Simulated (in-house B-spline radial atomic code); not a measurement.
# Rn¹⁰⁺: density, ELF and screening along the radius

Aim: the shell structure of Rn¹⁰⁺ in the radial density, the electron localisation function and the screened nuclear charge, under several settings.

Program: in-house B-spline radial atomic code version 1. Level of theory: several methods, spin-polarised, as named in each step; spherical all-electron atom at the radial basis limit. These are calculated values, not measurements, unless marked.

### 1 What is computed

```
element       : radon (Z = 86)
charge        : +10
electrons     : 76
configuration : [Xe] 4f14 5d8
nucleus       : point (non-relativistic runs) or finite (X2C runs)
```

The outer shells:

[Xe] 4f14 5d8
```
[Xe] core
4f [↑↓][↑↓][↑↓][↑↓][↑↓][↑↓][↑↓]
5d [↑↓][↑↓][↑↓][↑ ][↑ ]
```

Where spins are not typed, each open shell is filled with up spins first.

### 2 LDA (VWN5), non-rel.

Settings of the run:

```ini
Z = 86
electrons = 76.0
configuration = [Xe] 4f14 5d8
hamiltonian = nr
method = lda,vwn
spin_polarised = True
```

The run is started by

```console
python run_scf.py task.json out
```

One command runs all members of the session, one after another, from task.json.

From the run's result record (rounded, not every field):

```text
status: converged
scf [iteration, energy, orbital gradient]:
  - [1, -21813.0293196, 1.28]
  - [2, -21824.2339514, 0.847]
  - [3, -21834.3759947, 0.131]
  - [4, -21834.5863096, 0.0374]
  - [5, -21834.6014714, 0.0138]
  - [6, -21834.6032595, 0.00281]
  - [7, -21834.6033452, 0.000146]
  - [8, -21834.6033454, 1.39e-05]
  - [9, -21834.6033454, 2.83e-07]
energy [hartree]: {"total": -21834.6033454, "kinetic": 21828.2688049, "nuclear": -51483.6494493, "coulomb": 8197.38336016, "xc": -376.606061119}
orbitals [hartree, bohr; first row names the columns]:
  - ["name", "occ", "eps", "<r>", "<r^2>", "<1/r>", "r_max", "density_at_nucleus", "spin_orbit_zeta"]
  - ["1s up", 1.0, -3210.3562, 0.017601, 0.00041384, 85.403, 0.011685, 199650.0, "-"]
  - ["1s down", 1.0, -3210.3555, 0.017601, 0.00041384, 85.403, 0.011685, 199650.0, "-"]
  - ["2s up", 1.0, -552.15365, 0.073861, 0.00639, 20.186, 0.063349, 22274.0, "-"]
  - ["2s down", 1.0, -552.14055, 0.073861, 0.00639, 20.187, 0.063348, 22274.0, "-"]
  - ["2p up", 3.0, -533.11396, 0.062324, 0.0046992, 20.234, 0.049049, "-", 50.825]
  - ["2p down", 3.0, -533.10326, 0.062324, 0.0046991, 20.234, 0.049048, "-", 50.826]
  - ["3s up", 1.0, -138.89516, 0.18501, 0.038971, 7.8907, 0.17207, 5075.5, "-"]
  - ["3s down", 1.0, -138.88776, 0.18501, 0.038969, 7.8909, 0.17207, 5075.8, "-"]
  - ["3p up", 3.0, -129.70185, 0.17574, 0.035674, 7.8542, 0.16142, "-", 11.277]
  - ["3p down", 3.0, -129.69466, 0.17574, 0.035672, 7.8543, 0.16142, "-", 11.277]
  - ["3d up", 5.0, -112.48303, 0.15274, 0.027186, 7.7984, 0.12615, "-", 1.853]
  - ["3d down", 5.0, -112.47344, 0.15274, 0.027186, 7.7983, 0.12615, "-", 1.853]
  - ["4s up", 1.0, -36.706666, 0.40037, 0.18032, 3.5175, 0.37895, 1314.2, "-"]
  - ["4s down", 1.0, -36.694656, 0.40032, 0.18026, 3.5177, 0.37896, 1314.3, "-"]
  - ["4p up", 3.0, -32.5848, 0.40137, 0.18253, 3.4379, 0.37643, "-", 2.7953]
  - ["4p down", 3.0, -32.572077, 0.40131, 0.18245, 3.4382, 0.37644, "-", 2.7956]
  - ["4d up", 5.0, -24.926118, 0.40144, 0.18532, 3.2757, 0.36543, "-", 0.41182]
  - ["4d down", 5.0, -24.911471, 0.40133, 0.18519, 3.2763, 0.36545, "-", 0.41193]
  - ["5s up", 1.0, -11.178412, 0.84509, 0.79624, 1.5916, 0.79813, 315.63, "-"]
  - ["5s down", 1.0, -11.114293, 0.84465, 0.7956, 1.5932, 0.79738, 316.5, "-"]
  - ["5p up", 3.0, -9.6629405, 0.88657, 0.87945, 1.5035, 0.82869, "-", 0.62245]
  - ["5p down", 3.0, -9.5978164, 0.88635, 0.8793, 1.5046, 0.82793, "-", 0.62382]
  - ["4f up", 7.0, -14.427213, 0.39815, 0.18674, 3.0028, 0.31587, "-", 0.078157]
  - ["4f down", 7.0, -14.411269, 0.39782, 0.18637, 3.0043, 0.31584, "-", 0.078239]
  - ["5d up", 5.0, -7.0527396, 0.9969, 1.1207, 1.3117, 0.9086, "-", 0.074873]
  - ["5d down", 3.0, -6.9878741, 0.99791, 1.1235, 1.3109, 0.9081, "-", 0.074829]
sum_r [bohr^k]: {"-1": 598.6471, "1": 31.28989, "2": 22.36767}
density_at_nucleus [bohr^-3]: 457262.9
spin_density_at_nucleus [bohr^-3]: -1.49744
mass_velocity [hartree]: -4671.811
darwin [hartree]: 3289.387
radius_at_0.001 [bohr]: 2.318
radius_enclosing_fraction [bohr]: {"0.5": 0.3183, "0.9": 0.9444, "0.99": 1.517}
slater [hartree]:
  F0(5p up,5p up): 1.0121
  F2(5p up,5p up): 0.54948
  F0(5p up,5p down): 1.0123
  F2(5p up,5p down): 0.54937
  F0(5p up,5d up): 0.95064
  F2(5p up,5d up): 0.50589
  G1(5p up,5d up): 0.63941
  G3(5p up,5d up): 0.40457
  F0(5p up,5d down): 0.95015
  F2(5p up,5d down): 0.50538
  F0(5p down,5p down): 1.0124
  F2(5p down,5p down): 0.54927
  F0(5p down,5d up): 0.95072
  F2(5p down,5d up): 0.50573
  F0(5p down,5d down): 0.95024
  F2(5p down,5d down): 0.50522
  G1(5p down,5d down): 0.63863
  G3(5p down,5d down): 0.40387
  F0(5d up,5d up): 0.90078
  F2(5d up,5d up): 0.48222
  F4(5d up,5d up): 0.32927
  F0(5d up,5d down): 0.90034
  F2(5d up,5d down): 0.48177
  F4(5d up,5d down): 0.32889
  F0(5d down,5d down): 0.89991
  F2(5d down,5d down): 0.48133
  F4(5d down,5d down): 0.3285
```

Run time: 0.45 s. Hardware: 1 thread, shared host.

radius_at_0.001 is where the density falls to 0.001 electrons per bohr³.

Fields along the radius, from the same record (one point in 2):

| r (bohr) | 4πr²n (1/bohr) | ELF | screened charge r·V (e) | reduced gradient s | 4πr²(n↑−n↓) |
| --- | --- | --- | --- | --- | --- |
| 0.00271 | 26.49 | 0.9986 | 84.39 | 0.4203 | -0.00009 |
| 0.00408 | 47.49 | 0.9974 | 83.60 | 0.4528 | -0.0001548 |
| 0.00614 | 75.75 | 0.9932 | 82.46 | 0.5040 | -0.0002459 |
| 0.00925 | 102.2 | 0.9726 | 80.83 | 0.5819 | -0.0003139 |
| 0.0139 | 111.0 | 0.8359 | 78.58 | 0.6713 | -0.0001001 |
| 0.0210 | 103.1 | 0.4164 | 75.47 | 0.6163 | 0.002358 |
| 0.0316 | 116.3 | 0.4079 | 71.28 | 0.3116 | 0.01934 |
| 0.0475 | 153.9 | 0.7007 | 65.78 | 0.3154 | 0.09815 |
| 0.0716 | 143.9 | 0.5241 | 58.91 | 0.4367 | 0.2950 |
| 0.108 | 138.5 | 0.4589 | 50.68 | 0.2339 | 0.3603 |
| 0.162 | 140.4 | 0.6667 | 41.58 | 0.3781 | 0.008072 |
| 0.244 | 92.96 | 0.3186 | 32.19 | 0.2683 | 0.4685 |
| 0.368 | 103.8 | 0.7233 | 23.11 | 0.3020 | 0.5389 |
| 0.554 | 43.04 | 0.3371 | 16.64 | 0.6078 | 0.2786 |
| 0.834 | 27.39 | 0.6593 | 12.34 | 0.3583 | 2.651 |
| 1.26 | 9.861 | 0.6010 | 10.32 | 1.057 | 1.504 |
| 1.89 | 0.6195 | 0.04455 | 10.01 | 4.049 | 0.1209 |
| 2.85 | 0.003487 | 0.00007 | 10.00 | 32.05 | 0.0007277 |

### 3 PBE, non-rel.

Settings of the run:

```ini
Z = 86
electrons = 76.0
configuration = [Xe] 4f14 5d8
hamiltonian = nr
method = pbe,pbe
spin_polarised = True
```

Results of the run:

```text
status: converged
iterations: 9
energy [hartree]: {"total": -21843.960141, "kinetic": 21839.4829137, "nuclear": -51495.7514691, "coulomb": 8198.34958659, "xc": -386.041172161}
orbitals [hartree, bohr; first row names the columns]:
  - ["name", "occ", "eps", "<r>"]
  - ["1s up", 1.0, -3212.4054, 0.017592]
  - ["1s down", 1.0, -3212.4052, 0.017592]
  - ["2s up", 1.0, -552.41706, 0.073831]
  - ["2s down", 1.0, -552.40327, 0.073831]
  - ["2p up", 3.0, -533.22558, 0.062313]
  - ["2p down", 3.0, -533.21496, 0.062312]
  - ["3s up", 1.0, -138.94699, 0.1849]
  - ["3s down", 1.0, -138.94101, 0.1849]
  - ["3p up", 3.0, -129.71253, 0.17568]
  - ["3p down", 3.0, -129.70661, 0.17567]
  - ["3d up", 5.0, -112.47498, 0.15271]
  - ["3d down", 5.0, -112.46563, 0.15271]
  - ["4s up", 1.0, -36.745928, 0.39991]
  - ["4s down", 1.0, -36.736338, 0.39989]
  - ["4p up", 3.0, -32.604119, 0.40101]
  - ["4p down", 3.0, -32.593646, 0.40097]
  - ["4d up", 5.0, -24.92464, 0.4012]
  - ["4d down", 5.0, -24.911762, 0.40111]
  - ["5s up", 1.0, -11.179777, 0.8456]
  - ["5s down", 1.0, -11.108923, 0.84492]
  - ["5p up", 3.0, -9.6617122, 0.88699]
  - ["5p down", 3.0, -9.5892298, 0.88659]
  - ["4f up", 7.0, -14.407613, 0.39806]
  - ["4f down", 7.0, -14.393119, 0.39775]
  - ["5d up", 5.0, -7.048874, 0.99676]
  - ["5d down", 3.0, -6.976092, 0.99788]
sum_r [bohr^k]: {"-1": 598.7878, "1": 31.28446, "2": 22.35677}
```

Run time: 0.23 s. Hardware: 1 thread, shared host.

Fields along the radius, from the same record (one point in 4):

| r (bohr) | 4πr²n (1/bohr) | ELF | screened charge r·V (e) | reduced gradient s | 4πr²(n↑−n↓) |
| --- | --- | --- | --- | --- | --- |
| 0.00271 | 26.52 | 0.9986 | 84.39 | 0.4203 | -0.00010 |
| 0.00614 | 75.82 | 0.9933 | 82.46 | 0.5040 | -0.0002783 |
| 0.0139 | 111.1 | 0.8358 | 78.58 | 0.6716 | -0.0001517 |
| 0.0316 | 116.3 | 0.4079 | 71.28 | 0.3113 | 0.01902 |
| 0.0716 | 143.9 | 0.5239 | 58.91 | 0.4371 | 0.2934 |
| 0.162 | 140.4 | 0.6671 | 41.58 | 0.3785 | 0.008217 |
| 0.368 | 103.9 | 0.7239 | 23.10 | 0.3017 | 0.5380 |
| 0.834 | 27.44 | 0.6606 | 12.34 | 0.3551 | 2.661 |
| 1.89 | 0.6184 | 0.04432 | 10.01 | 4.027 | 0.1194 |

### 4 Hartree-Fock, non-rel.

Settings of the run:

```ini
Z = 86
electrons = 76.0
configuration = [Xe] 4f14 5d8
hamiltonian = nr
method = hf
spin_polarised = True
```

Results of the run:

```text
status: converged
iterations: 10
energy [hartree]: {"total": -21840.5887315, "kinetic": 21840.5887098, "nuclear": -51497.4321272, "coulomb": 8198.35828328, "exact_exchange": -382.103597418}
orbitals [hartree, bohr; first row names the columns]:
  - ["name", "occ", "eps", "<r>"]
  - ["1s up", 1.0, -3235.8851, 0.017592]
  - ["1s down", 1.0, -3235.8844, 0.017592]
  - ["2s up", 1.0, -562.46728, 0.073795]
  - ["2s down", 1.0, -562.44003, 0.073794]
  - ["2p up", 3.0, -542.23797, 0.062349]
  - ["2p down", 3.0, -542.21076, 0.062348]
  - ["3s up", 1.0, -143.92232, 0.18459]
  - ["3s down", 1.0, -143.90894, 0.18458]
  - ["3p up", 3.0, -134.17623, 0.1756]
  - ["3p down", 3.0, -134.16343, 0.17558]
  - ["3d up", 5.0, -116.2203, 0.15284]
  - ["3d down", 5.0, -116.19689, 0.15285]
  - ["4s up", 1.0, -39.368361, 0.39813]
  - ["4s down", 1.0, -39.344405, 0.39808]
  - ["4p up", 3.0, -34.942243, 0.39951]
  - ["4p down", 3.0, -34.914189, 0.39946]
  - ["4d up", 5.0, -26.790705, 0.3998]
  - ["4d down", 5.0, -26.745441, 0.40028]
  - ["5s up", 1.0, -12.177504, 0.84966]
  - ["5s down", 1.0, -11.978573, 0.84851]
  - ["5p up", 3.0, -10.473764, 0.8903]
  - ["5p down", 3.0, -10.230513, 0.89013]
  - ["4f up", 7.0, -15.562184, 0.39724]
  - ["4f down", 7.0, -15.536391, 0.39665]
  - ["5d up", 5.0, -7.4764121, 0.99737]
  - ["5d down", 3.0, -7.3570222, 1.0003]
sum_r [bohr^k]: {"-1": 598.8074, "1": 31.28579, "2": 22.36371}
```

It took 0.39 s on 1 thread, shared host.

The record's radial tables, every 4th point:

| r (bohr) | 4πr²n (1/bohr) | ELF | screened charge r·V (e) | reduced gradient s | 4πr²(n↑−n↓) |
| --- | --- | --- | --- | --- | --- |
| 0.00271 | 26.52 | 0.9986 | 84.39 | 0.4201 | -0.0001503 |
| 0.00615 | 75.96 | 0.9933 | 82.45 | 0.5041 | -0.0004184 |
| 0.0139 | 111.1 | 0.8362 | 78.58 | 0.6719 | -0.0002836 |
| 0.0316 | 116.3 | 0.4076 | 71.28 | 0.3108 | 0.01904 |
| 0.0717 | 143.7 | 0.5223 | 58.88 | 0.4377 | 0.2987 |
| 0.163 | 139.8 | 0.6657 | 41.44 | 0.3831 | -0.003140 |
| 0.368 | 104.4 | 0.7259 | 23.09 | 0.3005 | 0.5349 |
| 0.836 | 27.31 | 0.6661 | 12.33 | 0.3528 | 2.711 |
| 1.89 | 0.6114 | 0.04368 | 10.01 | 4.088 | 0.1123 |

### 5 OLYP, non-rel.

Settings of the run:

```ini
Z = 86
electrons = 76.0
configuration = [Xe] 4f14 5d8
hamiltonian = nr
method = optx,lyp
spin_polarised = True
```

Results of the run:

```text
status: converged
iterations: 9
energy [hartree]: {"total": -21852.2614648, "kinetic": 21848.4289506, "nuclear": -51511.749015, "coulomb": 8205.63199678, "xc": -394.57339719}
orbitals [hartree, bohr; first row names the columns]:
  - ["name", "occ", "eps", "<r>"]
  - ["1s up", 1.0, -3212.3023, 0.017594]
  - ["1s down", 1.0, -3212.3019, 0.017594]
  - ["2s up", 1.0, -552.69196, 0.07383]
  - ["2s down", 1.0, -552.67762, 0.073829]
  - ["2p up", 3.0, -533.53528, 0.06231]
  - ["2p down", 3.0, -533.52402, 0.06231]
  - ["3s up", 1.0, -139.08953, 0.18489]
  - ["3s down", 1.0, -139.08228, 0.18488]
  - ["3p up", 3.0, -129.86601, 0.17565]
  - ["3p down", 3.0, -129.8589, 0.17565]
  - ["3d up", 5.0, -112.66293, 0.15265]
  - ["3d down", 5.0, -112.65265, 0.15265]
  - ["4s up", 1.0, -36.802507, 0.39983]
  - ["4s down", 1.0, -36.792206, 0.39978]
  - ["4p up", 3.0, -32.665572, 0.40086]
  - ["4p down", 3.0, -32.654299, 0.4008]
  - ["4d up", 5.0, -24.996785, 0.40087]
  - ["4d down", 5.0, -24.982911, 0.40076]
  - ["5s up", 1.0, -11.212014, 0.84472]
  - ["5s down", 1.0, -11.137101, 0.84396]
  - ["5p up", 3.0, -9.6933159, 0.88562]
  - ["5p down", 3.0, -9.6166098, 0.88505]
  - ["4f up", 7.0, -14.48053, 0.39744]
  - ["4f down", 7.0, -14.464655, 0.39708]
  - ["5d up", 5.0, -7.0766476, 0.99393]
  - ["5d down", 3.0, -6.9989258, 0.99496]
sum_r [bohr^k]: {"-1": 598.9738, "1": 31.23648, "2": 22.27201}
```

It took 0.22 s on 1 thread, shared host.

Fields along the radius, from the same record (one point in 4):

| r (bohr) | 4πr²n (1/bohr) | ELF | screened charge r·V (e) | reduced gradient s | 4πr²(n↑−n↓) |
| --- | --- | --- | --- | --- | --- |
| 0.00271 | 26.51 | 0.9986 | 84.39 | 0.4202 | -0.0001031 |
| 0.00614 | 75.81 | 0.9933 | 82.46 | 0.5040 | -0.0002941 |
| 0.0139 | 111.1 | 0.8358 | 78.58 | 0.6716 | -0.0002008 |
| 0.0315 | 116.1 | 0.4057 | 71.31 | 0.3128 | 0.01870 |
| 0.0714 | 144.2 | 0.5265 | 58.94 | 0.4369 | 0.2937 |
| 0.162 | 140.5 | 0.6665 | 41.55 | 0.3784 | 0.006733 |
| 0.367 | 104.2 | 0.7233 | 23.13 | 0.2999 | 0.5420 |
| 0.832 | 27.54 | 0.6595 | 12.34 | 0.3534 | 2.659 |
| 1.89 | 0.6048 | 0.04286 | 10.01 | 4.011 | 0.1146 |

### 6 LDA (VWN5), X2C

Settings of the run:

```ini
Z = 86
electrons = 76.0
configuration = [Xe] 4f14 5d8
hamiltonian = x2c
method = lda,vwn
spin_polarised = True
nucleus = fermi
rms_radius = 5.6915
mass_number = 222
atomic_mass = 222.017576017
speed_of_light = 137.035999084
```

Results of the run:

```text
status: converged
iterations: 9
energy [hartree]: {"total": -23521.5970991, "kinetic": 27892.8005271, "nuclear": -59557.648533, "coulomb": 8554.00455978, "xc": -410.753652933}
orbitals [hartree, bohr; first row names the columns]:
  - ["name", "occ", "eps", "<r>"]
  - ["1s up", 1.0, -3610.1758, 0.014157]
  - ["1s down", 1.0, -3610.1754, 0.014157]
  - ["2s up", 1.0, -661.98221, 0.062351]
  - ["2s down", 1.0, -661.97018, 0.062351]
  - ["2p up", 3.0, -566.12698, 0.057265]
  - ["2p down", 3.0, -566.11667, 0.057264]
  - ["3s up", 1.0, -166.647, 0.16268]
  - ["3s down", 1.0, -166.64045, 0.16268]
  - ["3p up", 3.0, -139.37948, 0.16497]
  - ["3p down", 3.0, -139.3726, 0.16497]
  - ["3d up", 5.0, -111.60602, 0.15052]
  - ["3d down", 5.0, -111.59648, 0.15052]
  - ["4s up", 1.0, -43.973237, 0.35676]
  - ["4s down", 1.0, -43.96113, 0.35675]
  - ["4p up", 3.0, -34.972726, 0.38042]
  - ["4p down", 3.0, -34.960534, 0.38038]
  - ["4d up", 5.0, -24.637097, 0.39863]
  - ["4d down", 5.0, -24.622941, 0.39852]
  - ["5s up", 1.0, -12.861159, 0.76121]
  - ["5s down", 1.0, -12.803935, 0.76031]
  - ["5p up", 3.0, -10.143971, 0.84959]
  - ["5p down", 3.0, -10.080044, 0.84894]
  - ["4f up", 7.0, -13.571665, 0.40603]
  - ["4f down", 7.0, -13.555612, 0.40565]
  - ["5d up", 5.0, -6.9651196, 1.0026]
  - ["5d down", 3.0, -6.8987503, 1.0035]
sum_r [bohr^k]: {"-1": 724.4479, "1": 30.62109, "2": 21.61002}
```

Run time: 0.31 s. Hardware: 1 thread, shared host.

The record's radial tables, every 4th point:

| r (bohr) | 4πr²n (1/bohr) | ELF | screened charge r·V (e) | reduced gradient s | 4πr²(n↑−n↓) |
| --- | --- | --- | --- | --- | --- |
| 0.00271 | 73.01 | 0.9987 | 84.12 | 0.7307 | -0.0003600 |
| 0.00615 | 121.9 | 0.9869 | 82.01 | 0.6956 | -0.0005539 |
| 0.0140 | 114.5 | 0.5963 | 77.95 | 0.7566 | -0.0001645 |
| 0.0317 | 139.6 | 0.5706 | 70.47 | 0.2808 | 0.02427 |
| 0.0718 | 133.9 | 0.4017 | 58.15 | 0.4451 | 0.3119 |
| 0.163 | 134.9 | 0.6367 | 40.90 | 0.4357 | -0.001972 |
| 0.369 | 102.1 | 0.7174 | 22.73 | 0.3318 | 0.4996 |
| 0.838 | 27.15 | 0.6630 | 12.15 | 0.4128 | 2.626 |
| 1.90 | 0.5779 | 0.03711 | 10.01 | 4.065 | 0.1231 |

### 7 Results

| run | total energy (hartree) | highest level (eV) | radius holding 50 / 90 / 99 % (bohr) | radius at n = 0.001 (bohr) | ELF minima on the full grid (bohr) |
| --- | --- | --- | --- | --- | --- |
| LDA (VWN5), non-rel. | -21834.6033 | -190.15 | 0.318 / 0.944 / 1.52 | 2.32 | 0.026, 0.088, 0.24, 0.68 |
| PBE, non-rel. | -21843.9601 | -189.83 | 0.318 / 0.944 / 1.52 | 2.32 | 0.026, 0.088, 0.24, 0.68 |
| Hartree-Fock, non-rel. | -21840.5887 | -200.19 | 0.318 / 0.946 / 1.51 | 2.31 | 0.026, 0.088, 0.24, 0.68 |
| OLYP, non-rel. | -21852.2615 | -190.45 | 0.318 / 0.943 / 1.51 | 2.32 | 0.026, 0.088, 0.24, 0.68 |
| LDA (VWN5), X2C | -23521.5971 | -187.72 | 0.312 / 0.922 / 1.51 | 2.32 | 0.021, 0.088, 0.24, 0.56 |

In the first run ELF has 4 minima on the grid, which mark the borders between shells. On the record's full grid the screened charge (r times the electrostatic potential) falls from 85.9 near the nucleus to 10.00 at 3.5 bohr; far out it tends to the net charge, 10. The grid is coarse (about 22 % a step), so the places of minima are rough. For X2C runs ELF uses the non-relativistic kinetic energy density, and the fields carry no picture-change correction.

Members of this set that are not shown: 3 used exact exchange with fractional occupations of an open shell, which is unsound here.
